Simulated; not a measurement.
Consider an atomisation energy of CH3FO2, SMILES OC(O)F (the DFT code, driven from Python).

`ch3fo2_tae.py`
```python
from collections import Counter
import logging
import sys

import dft as az

logging.basicConfig(stream=sys.stdout, format="%(name)s: %(message)s")
log = logging.getLogger("calc")
log.setLevel(logging.INFO)


def single_point(molecule, charge=0, unpaired=0):
    calc = (
        molecule.calculation()
        .basis(gaussian="6-31G*")
        .functional("b3lyp", dispersion="d3bj")
        .scf(lower_state_search="light")
    )
    if charge:
        calc = calc.charge(charge)
    if unpaired:
        calc = calc.spin("collinear", total=unpaired)
    return calc.run(threads=1).report["free_energy_ev"]

system = (
    az.Crystal.molecule()
    .atom("O", [-0.6487, 0.1295, -1.0362])
    .atom("C", [-0.2324, -0.0493, 0.2511])
    .atom("O", [1.1129, 0.2014, 0.2757])
    .atom("F", [-0.2998, -1.3525, 0.5089])
    .atom("H", [-0.6318, 1.1279, -1.1786])
    .atom("H", [-0.7739, 0.5622, 0.9902])
    .atom("H", [1.5349, -0.6873, 0.1431])
)

unpaired = {"O": 2, "C": 2, "F": 1, "H": 1}
counts = Counter(site.symbol for site in system.cartesian_sites)
atom_energy = {s: single_point(az.Crystal.molecule().atom(s, (0, 0, 0)), 0, unpaired[s]) for s in counts}
whole = single_point(system, 0, 0)
for s, e in atom_energy.items():
    log.info(f"{s:2s} x{counts[s]}  {e:14.5f} eV")
log.info(f"CH3FO2: {whole:.5f} eV")
split = sum(counts[s] * e for s, e in atom_energy.items()) - whole
log.info(f"atomisation energy (no zero-point term): {23.060548 * split:.1f} kcal/mol, {split / sum(counts.values()):.3f} eV an atom")
```

What does it cost to take this molecule apart into atoms?

621.7 kcal/mol from the electronic energies, without the zero-point term.

What the script printed:

```console
$ python ch3fo2_tae.py
calc: O  x2     -2042.50349 eV
calc: C  x1     -1029.84974 eV
calc: F  x1     -2713.39783 eV
calc: H  x3       -13.61312 eV
calc: CH3FO2: -7896.05315 eV
calc: atomisation energy (no zero-point term): 621.7 kcal/mol, 3.851 eV an atom
```

Reading the output:
- These settings explore the input space; basis and method may be short of convergence.
- The geometry is a force-field or estimated start, not a minimum of this method, and the basis set is short of its limit. All parts are taken at fixed geometry, without zero-point energy.
- b3lyp holds the VWN-RPA fit, as in Gaussian; the form of ORCA and Turbomole is b3lyp5.
- Timing: 2 s on 1 thread of Arm Neoverse V2, with other jobs on the host, peak memory 0.17 GiB.

(Lines on the test bed's own set-up are left out of the output.)
